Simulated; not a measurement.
# InGa3Se2: one candidate of a structure search, part 2 of 3

Aim: relax a trial structure of InGa3Se2 and see where it ends.

DFT PBE, scalar-relativistic, plane waves, PAW. The steps go on from the part before.

**3. A loose first relaxation**

input.yaml reads:

```yaml
crystal:
  lattice:
    - [-2.91622091, 2.91622091, 4.67018958]
    - [2.91622091, -2.91622091, 4.67018958]
    - [2.91622091, 2.91622091, -4.67018958]
  atoms:
    - { symbol: In, position: [0.0, 0.0, 0.0] }
    - { symbol: Ga, position: [0.26524747, 0.26524747, 0.0] }
    - { symbol: Ga, position: [0.73475253, 0.73475253, 0.0] }
    - { symbol: Ga, position: [0.5, 0.5, 0.0] }
    - { symbol: Se, position: [0.5, 0.0, 0.5] }
    - { symbol: Se, position: [0.0, 0.5, 0.5] }
basis:
  ecutwfc: 420
kpoints:
  mp_grid: { grid: [4, 4, 4] }
hamiltonian:
  xc: pbe
scf:
  occupations: { method: gaussian, width: 0.1 }
  lower_state_search: "off"
output:
  forces: true
  stress: true
  eigenvalues: true
relax:
  adjacent_minimum: "off"
  f_tol: 0.04
  max_steps: 70
  cell: { stress_tol: 0.4 }
```

Command:

```bash
$ dft run input.yaml --threads 1 --pin off --max-ram 2560MiB --backend cpu --events-out ev --progress --plain --runs-dir out
```

Log:

```text
Warning: RAYON_NUM_THREADS=1 ignored (pool sized by the plan → 1); use --threads N
Engine: dft, x86_64-unknown-linux-gnu
Pseudopotentials: kind: paw
Pseudopotential: In, paw, valence charge 13, recommended cutoff 420 eV (normal), In.paw
Pseudopotential: Ga, paw, valence charge 13, recommended cutoff 420 eV (normal), Ga.paw
Pseudopotential: Se, paw, valence charge 16, recommended cutoff 420 eV (normal), Se.paw
Functional definition: PBE
  parameter kappa = 0.804
  parameter beta = 0.06672455060314922
  exchange = pbe_x(kappa = kappa, mu = beta*pi^2/3)
  correlation = pbe_c(beta = beta)
Crystal: 6 atoms, lattice volume = 158.868 Å³
Basis set: ecut = 420 eV, 3127 PW (Γ), exchange–correlation on 90×90×90 points (8 copies of the dense FFT grid, shifted against one another)
Bands: 51, of which v1, the nominal top of the filled ones, is band 42 counted from 1 (41 counted from 0)
Symmetry: 16 space group operations
Space group: I4/mmm (ITA 139), of the structure as read, at distance tolerance 5.4e-5 Å
k-points: 13 of 64
Non-local potential: In, projectors of the file, l = 0: 2, l = 1: 2, l = 2: 2, l = 3: 2
Non-local potential: Ga, projectors of the file, l = 0: 2, l = 1: 2, l = 2: 3, l = 3: 1
Non-local potential: Se, projectors of the file, l = 0: 2, l = 1: 2, l = 2: 3, l = 3: 1
PAW form: soft (Blöchl's): semilocal exchange-correlation on the pseudo side does not see the compensation charge
PAW one-centre angular grid: In, 590 points (default); XC on 64 Gauss nodes
PAW one-centre angular grid: Ga, 590 points (default); XC on 64 Gauss nodes
PAW one-centre angular grid: Se, 590 points (default); XC on 64 Gauss nodes
Initial density: superposition of atomic densities (neutral atoms: chi_scale 0, normalization atom), corrected by the library's trained network
Initial wavefunctions: pseudopotential atomic-orbital guess
Functional: x = pbe(κ = 0.804, μ = 0.2195149727645171), c = pbe(β = 0.06672455060314922)
SCF iter   1: F=—  HF=-27883.739210 eV  |F-HF|=—  |Δ(HF+E_count)|=         —  Δρ=4.45e-3  dr2=5.21e-2  ethr=1.77e-3  ⟨swp⟩=7.6  Hψ=2775  notcnv=0
preconditioner: auto → Kerker (q_TF=auto, 2.453 Å⁻¹)  [metal: Δε(μ)=0.138 eV  Ē_g=14.576 eV  σ=0.100 eV  W_gap=0.48  n_scr=34 (ndim 8)  ℏωp=23.6 eV  f_vac=0.062  D(μ)=0.88/eV (n_scr^D=0)]
SCF iter   2: F=—  HF=-27883.731283 eV  |F-HF|=—  |Δ(HF+E_count)|=   7.93e-3  Δρ=2.50e-3  dr2=1.70e-2  ethr=6.20e-5  ⟨swp⟩=1.0  Hψ=767  notcnv=0
preconditioner: auto → Resta (q_TF=auto, 2.453 Å⁻¹)  ε∞=3.6  [insulator: Δε(μ)=0.173 eV  Ē_g=14.568 eV  σ=0.100 eV  W_gap=0.52  n_scr=34 (ndim 8)  ℏωp=23.6 eV  f_vac=0.062  D(μ)=0.93/eV (n_scr^D=0)  ε∞_Penn≈3.6]
SCF iter   3: F=—  HF=-27883.728199 eV  |F-HF|=—  |Δ(HF+E_count)|=   3.08e-3  Δρ=6.33e-4  dr2=1.51e-3  ethr=2.03e-5  ⟨swp⟩=2.0  Hψ=1164  notcnv=0
SCF iter   4: F=—  HF=-27883.727573 eV  |F-HF|=—  |Δ(HF+E_count)|=   6.26e-4  Δρ=3.08e-4  dr2=1.73e-4  ethr=1.79e-6  ⟨swp⟩=2.0  Hψ=1172  notcnv=0
SCF iter   5: F=—  HF=-27883.727669 eV  |F-HF|=—  |Δ(HF+E_count)|=   9.59e-5  Δρ=1.33e-4  dr2=1.85e-5  ethr=2.06e-7  ⟨swp⟩=2.0  Hψ=1163  notcnv=0
SCF iter   6: F=—  HF=-27883.727702 eV  |F-HF|=—  |Δ(HF+E_count)|=   3.22e-5  Δρ=5.30e-5  dr2=4.80e-6  ethr=2.20e-8  ⟨swp⟩=2.0  Hψ=1174  notcnv=0
SCF iter   7: F=—  HF=-27883.727706 eV  |F-HF|=—  |Δ(HF+E_count)|=   4.29e-6  Δρ=1.58e-5  dr2=4.45e-7  ethr=5.71e-9  ⟨swp⟩=2.0  Hψ=1176  notcnv=0
SCF iter   8: F=-27883.727706 eV  HF=-27883.727706 eV  |F-HF|=3.73e-8  |Δ(HF+E_count)|=   1.91e-7  Δρ=4.94e-6  dr2=3.48e-8  ethr=1.19e-10  ⟨swp⟩=9.6  Hψ=2988  notcnv=0
SCF 1 converged in 8 iterations: F = -27883.727706 eV  dr2 = 3.48e-8
relax step   1: F+E_penalty+E_count = -27883.72770609 eV  Δ(F+E_penalty+E_count) = +0.000e0 eV  max|allowed force component| = 1.340e0 eV/Å  Δτ_max = 0.0000 Å  P = +4.680 GPa  Ω = 158.868 Å³  (8 SCF iters, dr2 threshold 1.00e-7 eV, accepted)
Crystal: 6 atoms, lattice volume = 163.150 Å³
Basis set: ecut = 420 eV, 3193 PW (Γ), exchange–correlation on 90×90×90 points (8 copies of the dense FFT grid, shifted against one another)
Initial density: handed on by an earlier stage of this run
Initial wavefunctions: those handed on with the density
iter 1 solved again at ethr=4.15e-5 eV; its pass at ethr=3.10e-3 eV (dr2=3.48e-2 eV) is discarded
SCF iter   1: F=—  HF=-27884.376728 eV  |F-HF|=—  |Δ(HF+E_count)|=         —  Δρ=4.35e-3  dr2=3.50e-2  ethr=4.15e-5  ⟨swp⟩=1.2  Hψ=3596  notcnv=0
preconditioner: auto → LDOS  [metal: Δε(μ)=0.021 eV  Ē_g=14.389 eV  σ=0.100 eV  W_gap=0.12  n_scr=34 (ndim 8)  ℏωp=23.3 eV  f_vac=0.076  D(μ)=1.91/eV (n_scr^D=10)  β→1.0]
SCF iter   2: F=—  HF=-27884.368971 eV  |F-HF|=—  |Δ(HF+E_count)|=   7.76e-3  Δρ=1.65e-3  dr2=2.98e-3  ethr=4.15e-5  ⟨swp⟩=2.0  Hψ=1149  notcnv=0
SCF iter   3: F=—  HF=-27884.368419 eV  |F-HF|=—  |Δ(HF+E_count)|=   5.53e-4  Δρ=1.20e-3  dr2=1.31e-3  ethr=3.55e-6  ⟨swp⟩=3.5  Hψ=1338  notcnv=0
SCF iter   4: F=—  HF=-27884.367089 eV  |F-HF|=—  |Δ(HF+E_count)|=   1.33e-3  Δρ=3.72e-4  dr2=1.29e-4  ethr=1.56e-6  ⟨swp⟩=2.0  Hψ=1030  notcnv=0
SCF iter   5: F=—  HF=-27884.367026 eV  |F-HF|=—  |Δ(HF+E_count)|=   6.28e-5  Δρ=7.44e-5  dr2=5.35e-6  ethr=1.54e-7  ⟨swp⟩=2.0  Hψ=1079  notcnv=0
SCF iter   6: F=-27884.367022 eV  HF=-27884.367022 eV  |F-HF|=6.16e-8  |Δ(HF+E_count)|=   4.27e-6  Δρ=1.00e-5  dr2=1.01e-7  ethr=7.14e-10  ⟨swp⟩=7.7  Hψ=3348  notcnv=0
SCF 2 converged in 6 iterations: F = -27884.367022 eV  dr2 = 1.01e-7
relax step   2: F+E_penalty+E_count = -27884.36702175 eV  Δ(F+E_penalty+E_count) = -6.393e-1 eV  max|allowed force component| = 7.123e-1 eV/Å  Δτ_max = 0.0076 Å  P = +2.291 GPa  Ω = 163.150 Å³  energy of the carried Pulay correction = -7.435e-4 eV  (6 SCF iters, dr2 threshold 6.00e-7 eV, accepted)
Crystal: 6 atoms, lattice volume = 164.810 Å³
Basis set: ecut = 420 eV, 3249 PW (Γ), exchange–correlation on 90×90×90 points (8 copies of the dense FFT grid, shifted against one another)
iter 1 solved again at ethr=2.56e-5 eV; its pass at ethr=3.10e-3 eV (dr2=2.15e-2 eV) is discarded
SCF iter   1: F=—  HF=-27884.679152 eV  |F-HF|=—  |Δ(HF+E_count)|=         —  Δρ=3.65e-3  dr2=2.16e-2  ethr=2.56e-5  ⟨swp⟩=2.2  Hψ=4452  notcnv=0
preconditioner: auto → LDOS  [metal: Δε(μ)=0.037 eV  Ē_g=14.287 eV  σ=0.100 eV  W_gap=0.20  n_scr=34 (ndim 8)  ℏωp=23.1 eV  f_vac=0.072  D(μ)=2.22/eV (n_scr^D=10)  β→1.0]
SCF iter   2: F=—  HF=-27884.675152 eV  |F-HF|=—  |Δ(HF+E_count)|=   4.00e-3  Δρ=1.53e-3  dr2=3.16e-3  ethr=2.56e-5  ⟨swp⟩=2.0  Hψ=1160  notcnv=0
SCF iter   3: F=—  HF=-27884.674396 eV  |F-HF|=—  |Δ(HF+E_count)|=   7.56e-4  Δρ=1.05e-3  dr2=9.75e-4  ethr=3.76e-6  ⟨swp⟩=3.0  Hψ=1252  notcnv=0
SCF iter   4: F=—  HF=-27884.673435 eV  |F-HF|=—  |Δ(HF+E_count)|=   9.61e-4  Δρ=3.79e-4  dr2=1.46e-4  ethr=1.16e-6  ⟨swp⟩=2.0  Hψ=1077  notcnv=0
SCF iter   5: F=—  HF=-27884.673377 eV  |F-HF|=—  |Δ(HF+E_count)|=   5.79e-5  Δρ=8.43e-5  dr2=7.27e-6  ethr=1.74e-7  ⟨swp⟩=2.0  Hψ=1081  notcnv=0
SCF iter   6: F=-27884.673370 eV  HF=-27884.673371 eV  |F-HF|=3.29e-7  |Δ(HF+E_count)|=   6.06e-6  Δρ=1.51e-5  dr2=2.79e-7  ethr=7.14e-10  ⟨swp⟩=6.8  Hψ=3918  notcnv=0
SCF 3 converged in 6 iterations: F = -27884.673370 eV  dr2 = 2.79e-7
relax step   3: F+E_penalty+E_count = -27884.67337041 eV  Δ(F+E_penalty+E_count) = -3.063e-1 eV  max|allowed force component| = 1.214e-1 eV/Å  Δτ_max = 0.0195 Å  P = +1.205 GPa  Ω = 164.810 Å³  energy of the carried Pulay correction = -1.026e-3 eV  (6 SCF iters, dr2 threshold 6.00e-7 eV, accepted)
Crystal: 6 atoms, lattice volume = 169.520 Å³
Basis set: ecut = 420 eV, 3297 PW (Γ), exchange–correlation on 90×90×90 points (8 copies of the dense FFT grid, shifted against one another)
iter 1 solved again at ethr=1.55e-5 eV; its pass at ethr=3.10e-3 eV (dr2=1.30e-2 eV) is discarded
SCF iter   1: F=—  HF=-27884.724346 eV  |F-HF|=—  |Δ(HF+E_count)|=         —  Δρ=2.05e-3  dr2=1.32e-2  ethr=1.55e-5  ⟨swp⟩=2.4  Hψ=3654  notcnv=0
preconditioner: auto → LDOS  [metal: Δε(μ)=0.149 eV  Ē_g=14.149 eV  σ=0.100 eV  W_gap=0.49  n_scr=36 (ndim 8)  ℏωp=22.8 eV  f_vac=0.081  D(μ)=2.28/eV (n_scr^D=10)  β→1.0]
SCF iter   2: F=—  HF=-27884.720923 eV  |F-HF|=—  |Δ(HF+E_count)|=   3.42e-3  Δρ=4.03e-4  dr2=3.46e-4  ethr=1.55e-5  ⟨swp⟩=2.0  Hψ=791  notcnv=0
SCF iter   3: F=—  HF=-27884.721047 eV  |F-HF|=—  |Δ(HF+E_count)|=   1.24e-4  Δρ=3.11e-4  dr2=9.15e-5  ethr=4.12e-7  ⟨swp⟩=2.1  Hψ=1217  notcnv=0
SCF iter   4: F=—  HF=-27884.720944 eV  |F-HF|=—  |Δ(HF+E_count)|=   1.03e-4  Δρ=6.10e-5  dr2=7.04e-6  ethr=1.09e-7  ⟨swp⟩=3.0  Hψ=1335  notcnv=0
SCF iter   5: F=—  HF=-27884.720943 eV  |F-HF|=—  |Δ(HF+E_count)|=   6.53e-7  Δρ=1.90e-5  dr2=1.05e-6  ethr=7.14e-10  ⟨swp⟩=8.9  Hψ=3676  notcnv=0
SCF iter   6: F=-27884.720943 eV  HF=-27884.720943 eV  |F-HF|=4.34e-9  |Δ(HF+E_count)|=   2.20e-7  Δρ=6.85e-6  dr2=1.29e-7  ethr=7.14e-10  ⟨swp⟩=5.7  Hψ=2674  notcnv=0
SCF 4 converged in 6 iterations: F = -27884.720943 eV  dr2 = 1.29e-7
relax step   4: F+E_penalty+E_count = -27884.72094294 eV  Δ(F+E_penalty+E_count) = -4.757e-2 eV  max|allowed force component| = 6.911e-2 eV/Å  Δτ_max = 0.0066 Å  P = +0.093 GPa  Ω = 169.520 Å³  energy of the carried Pulay correction = -1.814e-3 eV  (6 SCF iters, dr2 threshold 6.00e-7 eV, accepted)
Crystal: 6 atoms, lattice volume = 169.499 Å³
Basis set: ecut = 420 eV, 3313 PW (Γ), exchange–correlation on 90×90×90 points (8 copies of the dense FFT grid, shifted against one another)
iter 1 solved again at ethr=6.18e-7 eV; its pass at ethr=3.10e-3 eV (dr2=5.19e-4 eV) is discarded
SCF iter   1: F=—  HF=-27884.724564 eV  |F-HF|=—  |Δ(HF+E_count)|=         —  Δρ=5.30e-4  dr2=5.48e-4  ethr=6.18e-7  ⟨swp⟩=3.0  Hψ=3553  notcnv=0
preconditioner: auto → LDOS  [metal: Δε(μ)=0.012 eV  Ē_g=14.149 eV  σ=0.100 eV  W_gap=0.07  n_scr=36 (ndim 8)  ℏωp=22.8 eV  f_vac=0.077  D(μ)=2.74/eV (n_scr^D=14)  β→1.0]
SCF iter   2: F=—  HF=-27884.724473 eV  |F-HF|=—  |Δ(HF+E_count)|=   9.06e-5  Δρ=2.21e-4  dr2=9.18e-5  ethr=6.18e-7  ⟨swp⟩=2.0  Hψ=1081  notcnv=0
SCF iter   3: F=—  HF=-27884.724454 eV  |F-HF|=—  |Δ(HF+E_count)|=   1.88e-5  Δρ=1.34e-4  dr2=1.73e-5  ethr=1.09e-7  ⟨swp⟩=3.0  Hψ=1191  notcnv=0
SCF iter   4: F=—  HF=-27884.724438 eV  |F-HF|=—  |Δ(HF+E_count)|=   1.60e-5  Δρ=2.78e-5  dr2=1.32e-6  ethr=2.06e-8  ⟨swp⟩=3.0  Hψ=1077  notcnv=0
SCF iter   5: F=-27884.724438 eV  HF=-27884.724438 eV  |F-HF|=6.23e-8  |Δ(HF+E_count)|=   9.99e-8  Δρ=7.67e-6  dr2=1.12e-7  ethr=7.14e-10  ⟨swp⟩=7.3  Hψ=3317  notcnv=0
SCF 5 converged in 5 iterations: F = -27884.724438 eV  dr2 = 1.12e-7
relax step   5: F+E_penalty+E_count = -27884.72443803 eV  Δ(F+E_penalty+E_count) = -3.495e-3 eV  max|allowed force component| = 3.696e-3 eV/Å  Δτ_max = 0.0039 Å  P = +0.071 GPa  Ω = 169.499 Å³  energy of the carried Pulay correction = -1.810e-3 eV  (5 SCF iters, dr2 threshold 6.00e-7 eV, accepted)
Initial wavefunctions: pseudopotential atomic-orbital guess (no wavefunctions were taken with the density)
iter 1 solved again at ethr=4.93e-7 eV; its pass at ethr=3.10e-3 eV (dr2=4.15e-4 eV) is discarded
SCF iter   1: F=—  HF=-27884.701559 eV  |F-HF|=—  |Δ(HF+E_count)|=         —  Δρ=1.29e-3  dr2=1.35e-4  ethr=4.93e-7  ⟨swp⟩=2.2  Hψ=3679  notcnv=0
preconditioner: auto → LDOS  [metal: Δε(μ)=0.127 eV  Ē_g=14.150 eV  σ=0.100 eV  W_gap=0.47  n_scr=36 (ndim 8)  ℏωp=22.8 eV  f_vac=0.076  D(μ)=2.73/eV (n_scr^D=14)  β→1.0]
SCF iter   2: F=—  HF=-27884.730659 eV  |F-HF|=—  |Δ(HF+E_count)|=   2.91e-2  Δρ=1.70e-4  dr2=9.78e-5  ethr=1.60e-7  ⟨swp⟩=2.2  Hψ=1089  notcnv=0
SCF iter   3: F=—  HF=-27884.730500 eV  |F-HF|=—  |Δ(HF+E_count)|=   1.59e-4  Δρ=1.08e-4  dr2=1.37e-5  ethr=1.16e-7  ⟨swp⟩=2.0  Hψ=1075  notcnv=0
SCF iter   4: F=—  HF=-27884.730595 eV  |F-HF|=—  |Δ(HF+E_count)|=   9.47e-5  Δρ=4.98e-5  dr2=2.46e-6  ethr=1.63e-8  ⟨swp⟩=2.0  Hψ=1081  notcnv=0
SCF iter   5: F=—  HF=-27884.730657 eV  |F-HF|=—  |Δ(HF+E_count)|=   6.16e-5  Δρ=1.64e-5  dr2=4.05e-7  ethr=2.93e-9  ⟨swp⟩=2.0  Hψ=1068  notcnv=0
SCF iter   6: F=—  HF=-27884.730659 eV  |F-HF|=—  |Δ(HF+E_count)|=   2.29e-6  Δρ=3.14e-6  dr2=7.36e-9  ethr=4.82e-10  ⟨swp⟩=2.0  Hψ=1212  notcnv=0
SCF iter   7: F=-27884.730659 eV  HF=-27884.730659 eV  |F-HF|=1.56e-9  |Δ(HF+E_count)|=   9.16e-8  Δρ=5.86e-7  dr2=4.72e-10  ethr=4.57e-12  ⟨swp⟩=7.8  Hψ=2509  notcnv=0
SCF 6 converged in 7 iterations: F = -27884.730659 eV  dr2 = 4.72e-10
relax step   6: F+E_penalty+E_count = -27884.73065907 eV  Δ(F+E_penalty+E_count) = -6.221e-3 eV  max|allowed force component| = 6.305e-4 eV/Å  Δτ_max = 0.0000 Å  P = +0.142 GPa  Ω = 169.499 Å³  stress off target by 2.99e-1 GPa  SCF on the basis re-selected at this cell (its energy is not comparable with the rows above)  (7 SCF iters)
basis re-selected at this cell: Δ(F+E_penalty+E_count) = -6.221e-3 eV, ΔP = +0.072 GPa vs the last step (what re-selecting the basis moved, of the pressure what is left beyond the Pulay correction that the steps carried, after the strain that the cell walked since its last selection, with what the two solves' SCF thresholds leave and, on support functions, any second-order correction that the steps lacked; it is no measure of the basis error at this ecutwfc). This SCF's stress stands 2.99e-1 GPa from its target on what of the cell is left free (relax.cell.stress_tol is 4.00e-1 GPa) and its largest allowed force component is 6.30e-4 eV/Å (relax.f_tol is 4.00e-2 eV/Å): within both
SCF converged after 7 iterations
Free energy (F): -27884.730659 eV
Harris-Foulkes:  -27884.730659 eV  (|F-HF|=1.56e-9)
Internal energy: -27884.716940 eV  (E = F + TS)
E sigma→0 (E₀):  -27884.723799 eV
Entropy (-TS):   -0.013719 eV (-2.287 meV/atom)
Fermi energy:    6.458113 eV
--- Per-component energies (eV) ---
  E_band       = -1125.575651
  E_kinetic    = 818.066956
  E_local      = -13175.801646  (includes V_loc(G=0)·N_el)
  E_nonlocal   = 439.901665
  E_hartree    = 6166.444945
  E_xc         = -629.280571
  E_vxc        = -465.920018  (∫ρ·V_xc dr)
  E_paw        = -13929.521288  (= ΣΔE_a)
  E_vpaw       = -1074.712483  (= ΣTr[D̂ρ^β])
  E_aug_tail   = -0.001445  (compensation charges beyond the density's cutoff)
  E_ewald      = -7574.525557
  E_smearing   = -0.013719  (= −TS)
  E_closure    = -0.000000  (closes the sum)
  Σ components = -27884.730659   (vs F -27884.730659, Δ=0.00e0)
--- Forces (eV/Å), atoms counted from 1 ---
  atom   1  In    -0.00000000     0.00000000     0.00000000
  atom   2  Ga     0.00000000     0.00000000     0.00063048
  atom   3  Ga     0.00000000    -0.00000000    -0.00063048
  atom   4  Ga     0.00000000     0.00000000     0.00000000
  atom   5  Se     0.00000000     0.00000000    -0.00000000
  atom   6  Se     0.00000000     0.00000000     0.00000000
  max |Σ_I F_I| component: 2.17e-19 eV/Å
--- Stress (GPa, compression-positive) ---
        0.063803       0.000000      -0.000000
        0.000000       0.063803       0.000000
       -0.000000      -0.000000       0.298943
  P = ⅓ Tr σ = 0.1422 GPa (1.422 kbar)
--- Band table (eV; the first three rows and the last of 13) ---
  k-point 0: bands = ["-40.9575", "-40.9574", "-40.9524", "-40.9519", "-40.9221", "-40.9221", "-40.9014", "-40.9014", "-40.8972", "-40.8970", "-9.0629", "-9.0392", "-9.0283", "-9.0187", "-9.0144", "-8.9369", "-8.9369", "-8.9180", "-8.9180", "-8.9171", "-8.3800", "-8.2326", "-8.2110", "-8.1943", "-8.1943", "-8.1442", "-8.1371", "-7.9923", "-7.9923", "-7.9768", "-6.5337", "-5.3228", "-0.2304", "1.0518", "1.4947", "2.0964", "2.0964", "2.9254", "4.0324", "4.0324", "4.6838", "4.8580", "6.4567", "6.4567", "7.3575", "9.8417", "9.8417", "10.8855", "12.4302", "12.6506", "12.7475"]
  k-point 1: bands = ["-40.9574", "-40.9574", "-40.9522", "-40.9520", "-40.9221", "-40.9220", "-40.9014", "-40.9013", "-40.8971", "-40.8970", "-9.0614", "-9.0331", "-9.0254", "-9.0209", "-9.0207", "-8.9408", "-8.9365", "-8.9196", "-8.9187", "-8.9151", "-8.3058", "-8.2321", "-8.2119", "-8.1951", "-8.1929", "-8.1348", "-8.0847", "-7.9935", "-7.9933", "-7.9822", "-6.3346", "-5.6920", "-0.8014", "0.1009", "0.6893", "2.9940", "3.3106", "3.4089", "3.9973", "4.5406", "4.5601", "6.5286", "6.5565", "7.4615", "7.7174", "7.8720", "9.3872", "11.2902", "11.3836", "11.7075", "12.0792"]
  k-point 2: bands = ["-40.9574", "-40.9574", "-40.9521", "-40.9521", "-40.9221", "-40.9220", "-40.9014", "-40.9013", "-40.8971", "-40.8971", "-9.0603", "-9.0271", "-9.0267", "-9.0232", "-9.0226", "-8.9448", "-8.9362", "-8.9210", "-8.9202", "-8.9121", "-8.2582", "-8.2365", "-8.2146", "-8.1958", "-8.1918", "-8.0775", "-8.0345", "-7.9944", "-7.9942", "-7.9845", "-6.0758", "-6.0457", "-1.4834", "-0.4951", "0.3940", "3.1760", "3.5851", "4.6711", "4.9239", "5.2573", "5.3559", "5.7320", "7.1244", "8.1147", "8.1374", "8.7592", "8.8037", "9.3131", "9.7632", "10.1352", "11.6017"]
  k-point 12: bands = ["-40.9575", "-40.9574", "-40.9524", "-40.9519", "-40.9221", "-40.9221", "-40.9014", "-40.9014", "-40.8972", "-40.8970", "-9.0578", "-9.0385", "-9.0308", "-9.0182", "-9.0147", "-8.9434", "-8.9434", "-8.9245", "-8.9126", "-8.9126", "-8.3788", "-8.2898", "-8.2328", "-8.1916", "-8.1916", "-8.1447", "-8.0461", "-7.9921", "-7.9921", "-7.9768", "-6.4686", "-5.3349", "-0.5539", "-0.1353", "1.8738", "1.8738", "2.2931", "4.1570", "4.1570", "5.0880", "5.2546", "5.3666", "5.6061", "7.6265", "7.6265", "9.3403", "9.3403", "10.9842", "11.1203", "11.2854", "11.4441"]
--- Relaxed structure (5 steps of the walk, 5 accepted, 1 SCFs on fresh bases) ---
  F+E_penalty+E_count = -27884.73065907 eV   max|allowed force component| = 6.305e-4 eV/Å   (the final SCF, on the basis selected at the relaxed cell)
  cell:  # Å, volume = 169.4987 Å³
    - [-2.831211410046866, 2.8312114100468664, 5.286422425637319]
    - [2.831211410046866, -2.8312114100468664, 5.286422425637319]
    - [2.831211410046866, 2.8312114100468664, -5.286422425637319]
  atoms:
    - { symbol: In, position: [-1.0833843148323946e-19, -1.0833843148323961e-19, -1.5285912195137093e-34] }
    - { symbol: Ga, position: [0.26263352496875686, 0.26263352496875686, 1.0531083329206048e-34] }
    - { symbol: Ga, position: [0.7373664750312431, 0.7373664750312431, 9.615266850450931e-35] }
    - { symbol: Ga, position: [0.49999999999999994, 0.49999999999999994, 4.5411920993200387e-35] }
    - { symbol: Se, position: [0.5, -1.0833843148323945e-19, 0.5] }
    - { symbol: Se, position: [-1.0833843148323932e-19, 0.5, 0.5] }
```

Run time: 28 s. Hardware: 1 thread of Intel Xeon Platinum 8488C (Sapphire Rapids), shared host; peak memory 0.56 GiB.

Step by step:

| step | E - E(step 1) (eV/cell) | largest force component (eV/Å) | pressure (GPa) | volume (Å³) |
| --- | --- | --- | --- | --- |
| 1 | 0.0000 | 1.3402 | 4.68 | 158.87 |
| 2 | -0.6393 | 0.7123 | 2.29 | 163.15 |
| 3 | -0.9457 | 0.1214 | 1.20 | 164.81 |
| 4 | -0.9932 | 0.0691 | 0.09 | 169.52 |
| 5 | -0.9967 | 0.0037 | 0.07 | 169.50 |
| 6 | -1.0030 | 0.0006 | 0.14 | 169.50 |

Step 1 is the start. Step 6 repeats the geometry before it on a plane-wave basis chosen anew for that cell, so its energy need not be comparable with the rows above.

Lengths and angles in the start's conventional setting:

|  | before | after | change |
| --- | --- | --- | --- |
| a (Å) | 5.832 | 5.662 | -2.9 % |
| b (Å) | 5.832 | 5.662 | -2.9 % |
| c (Å) | 9.340 | 10.573 | +13.2 % |
| volume (Å³/atom) | 26.48 | 28.25 | +6.7 % |
| shortest distance (Å) | 2.193 | 2.510 | +14.5 % |
| space group (0.01 Å) | I4/mmm | I4/mmm | same |

Forces and stress were held to the start's 16 operations: a distortion of lower symmetry was not tested.

[end of part 2 of 3]
